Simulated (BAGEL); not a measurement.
**BNH3SF (SMILES NB(F)S) at HF/6-31G(d) (density fitting with qzvpp-jkfit, spherical functions)**

Aim: the vertical electron affinity of BNH3SF at HF/6-31G* (density fitting with qzvpp-jkfit, spherical functions), from 2 runs. 

The results are computed with BAGEL 1.2.2.

2 further runs of the same task are left out: 2 set aside as unsound or not needed.

### Step 1. The structure to begin with

The species is BNH3SF (7 atoms), meant as a singlet with charge 0. SMILES: `NB(F)S`. The shape is that of a GFN2-xTB optimisation. This is one conformer, not always the lowest.

Bond lengths: N1–B2 1.389 Å, B2–F3 1.331 Å, B2–S4 1.812 Å, N1–H5 1.004 Å, N1–H6 1.006 Å, S4–H7 1.327 Å. Angles: N1–B2–F3 118.2°, N1–B2–S4 123.5°, F3–B2–S4 118.2°, B2–N1–H5 125.3°, B2–N1–H6 121.2°, B2–S4–H7 96.6°, H5–N1–H6 113.5°.

### Step 2. A single-point energy at HF/6-31G(d) (density fitting with qzvpp-jkfit, spherical functions)

The input, hf.json:

```json
{ "bagel" : [

{
  "title" : "molecule",
  "basis" : "6-31gs.json",
  "df_basis" : "qzvpp-jkfit",
  "angstrom" : true,
  "geometry" : [
    { "atom" : "N", "xyz" : [   -0.158770,    0.722100,    0.592520 ] },
    { "atom" : "B", "xyz" : [    0.223960,   -0.562120,    0.225210 ] },
    { "atom" : "F", "xyz" : [    0.639230,   -1.392210,    1.179430 ] },
    { "atom" : "S", "xyz" : [    0.182100,   -1.169880,   -1.481210 ] },
    { "atom" : "H", "xyz" : [   -0.489480,    1.430730,   -0.036570 ] },
    { "atom" : "H", "xyz" : [   -0.125280,    1.022070,    1.551710 ] },
    { "atom" : "H", "xyz" : [   -0.271750,   -0.050680,   -2.031090 ] }
  ]
},
{ "title" : "hf" },
{ "title" : "print", "file" : "orbitals.molden", "orbitals" : true }

]}
```

The basis set 6-31G* is read from a file made from the Basis Set Exchange's data (not shown).

The run is started by

```sh
$ BAGEL_NUM_THREADS=1 BAGEL hf.json > hf.out
```

Standard output:

```text
* using 1 threads per process

  ===============================================================
  ===============================================================

  *** Geometry ***

  { "atom" : "N", "xyz" : [     -0.300032,      1.364571,      1.119701 ] },
  { "atom" : "B", "xyz" : [      0.423223,     -1.062253,      0.425585 ] },
  { "atom" : "F", "xyz" : [      1.207970,     -2.630896,      2.228800 ] },
  { "atom" : "S", "xyz" : [      0.344119,     -2.210753,     -2.799081 ] },
  { "atom" : "H", "xyz" : [     -0.924983,      2.703688,     -0.069107 ] },
  { "atom" : "H", "xyz" : [     -0.236745,      1.931432,      2.932307 ] },
  { "atom" : "H", "xyz" : [     -0.513533,     -0.095771,     -3.838204 ] },

  Number of auxiliary basis functions:      411

  Since a DF basis is specified, we compute 2- and 3-index integrals:
    o Being stored without compression. Storage requirement is 0.014 GB

  Number of basis functions:       66
  Number of electrons      :       40

    * METHOD: MOLECULE                             0.09

  *** RHF ***

  === Nuclear Repulsion ===
   147.0208203882

      * DIIS with orbital gradients will be used.

  === RHF iteration (6-31gs.json) ===
      0       -577.75405667          0.02441637           0.02
      1       -577.90876878          0.01318594           0.02
      2       -577.95912905          0.00170937           0.02
      3       -577.96044971          0.00042617           0.02
      4       -577.96051753          0.00011951           0.02
      5       -577.96052453          0.00003256           0.02
      6       -577.96052532          0.00001297           0.02
      7       -577.96052545          0.00000296           0.02
      8       -577.96052546          0.00000112           0.02
      9       -577.96052546          0.00000050           0.02
     10       -577.96052546          0.00000014           0.02
     11       -577.96052546          0.00000006           0.02
     12       -577.96052546          0.00000002           0.02
     13       -577.96052546          0.00000001           0.02
    * SCF iteration converged.

    * Permanent dipole moment:
           (    0.415547,    -1.285603,    -0.125866) a.u.

    * METHOD: HF                                   0.32

    * METHOD: PRINT                                0.01

  ===============================================================
```

Run time: 0.6 s. Hardware: 1 thread of AMD EPYC 9R45 (Zen 5), shared host.

### Step 3. The doublet anion at the same level

The input, input.json:

```json
{ "bagel": [

{
  "title": "molecule",
  "basis": "6-31gs.json",
  "df_basis": "qzvpp-jkfit",
  "angstrom": true,
  "geometry": [
    { "atom": "N", "xyz": [   -0.158770,    0.722100,    0.592520 ] },
    { "atom": "B", "xyz": [    0.223960,   -0.562120,    0.225210 ] },
    { "atom": "F", "xyz": [    0.639230,   -1.392210,    1.179430 ] },
    { "atom": "S", "xyz": [    0.182100,   -1.169880,   -1.481210 ] },
    { "atom": "H", "xyz": [   -0.489480,    1.430730,   -0.036570 ] },
    { "atom": "H", "xyz": [   -0.125280,    1.022070,    1.551710 ] },
    { "atom": "H", "xyz": [   -0.271750,   -0.050680,   -2.031090 ] }
  ]
},
{ "title": "uhf", "charge": -1, "nopen": 1 },
{ "title": "print", "file": "orbitals.molden", "orbitals": true }

]}
```

The basis set 6-31G* is read from a file made from the Basis Set Exchange's data (not shown).

The run is started by

```sh
$ BAGEL_NUM_THREADS=1 BAGEL input.json > input.out
```

Standard output:

```text
* using 1 threads per process

  ===============================================================
  ===============================================================

  *** Geometry ***

  { "atom" : "N", "xyz" : [     -0.300032,      1.364571,      1.119701 ] },
  { "atom" : "B", "xyz" : [      0.423223,     -1.062253,      0.425585 ] },
  { "atom" : "F", "xyz" : [      1.207970,     -2.630896,      2.228800 ] },
  { "atom" : "S", "xyz" : [      0.344119,     -2.210753,     -2.799081 ] },
  { "atom" : "H", "xyz" : [     -0.924983,      2.703688,     -0.069107 ] },
  { "atom" : "H", "xyz" : [     -0.236745,      1.931432,      2.932307 ] },
  { "atom" : "H", "xyz" : [     -0.513533,     -0.095771,     -3.838204 ] },

  Number of auxiliary basis functions:      411

  Since a DF basis is specified, we compute 2- and 3-index integrals:
    o Being stored without compression. Storage requirement is 0.014 GB

  Number of basis functions:       66
  Number of electrons      :       40

    * METHOD: MOLECULE                             0.09

  *** Open-shell HF ***

  === Nuclear Repulsion ===
   147.0208203882

      * DIIS with orbital gradients will be used.

  === UHF iteration (6-31gs.json) ===
      0       -577.49453871          0.05075009           0.04
      1       -577.68739995          0.03266410           0.04
      2       -577.74709610          0.01856437           0.04
      3       -577.78017622          0.00209150           0.04
      4       -577.78481318          0.00144187           0.04
      5       -577.78881344          0.00159107           0.04
      6       -577.79071355          0.00158698           0.04
      7       -577.79272253          0.00159424           0.04
      8       -577.79786113          0.00123232           0.04
      9       -577.80278717          0.00054421           0.04
     10       -577.80368591          0.00141926           0.04
     11       -577.80389461          0.00069910           0.04
     12       -577.80357878          0.00076625           0.04
     13       -577.80410172          0.00010889           0.04
     14       -577.80412448          0.00004759           0.04
     15       -577.80413101          0.00003100           0.04
     16       -577.80413327          0.00000825           0.04
     17       -577.80413353          0.00000305           0.04
     18       -577.80413356          0.00000131           0.04
     19       -577.80413357          0.00000072           0.04
     20       -577.80413357          0.00000044           0.04
     21       -577.80413357          0.00000024           0.04
     22       -577.80413357          0.00000011           0.04
     23       -577.80413357          0.00000007           0.04
     24       -577.80413357          0.00000005           0.04
     25       -577.80413357          0.00000002           0.04
     26       -577.80413357          0.00000001           0.04
     27       -577.80413357          0.00000001           0.04
    * SCF iteration converged.

    * S^2 (UHF) is 0.7585

    * Permanent dipole moment:
           (    0.105186,    -1.197149,    -2.085152) a.u.

    * METHOD: UHF                                  1.09

    * METHOD: PRINT                                0.01

  ===============================================================
```

Run time: 1.3 s. Hardware: 1 thread of AMD EPYC 9R45 (Zen 5), shared host.

### Step 4. Results

At HF/6-31G* (density fitting with qzvpp-jkfit, spherical functions):

| quantity | value |
| --- | --- |
| singlet BNH3SF: total energy | -577.96053 Eh |
| singlet BNH3SF: dipole moment | 3.45 D |
| singlet BNH3SF: HOMO energy | -10.26 eV |
| singlet BNH3SF: LUMO energy | 4.80 eV |
| singlet BNH3SF: HOMO–LUMO gap | 15.06 eV |
| doublet anion: total energy | -577.80413 Eh |
| doublet anion: ⟨S²⟩ | 0.758 |
| vertical electron affinity (to the doublet anion) | -4.256 eV |

**Reading.** The anion lies 4.26 eV (98 kcal/mol) above the neutral: the electron isn't bound at this level, and such a value depends on the basis. Without diffuse functions anions come out too high. Hartree–Fock misses the correlation that binds many anions.
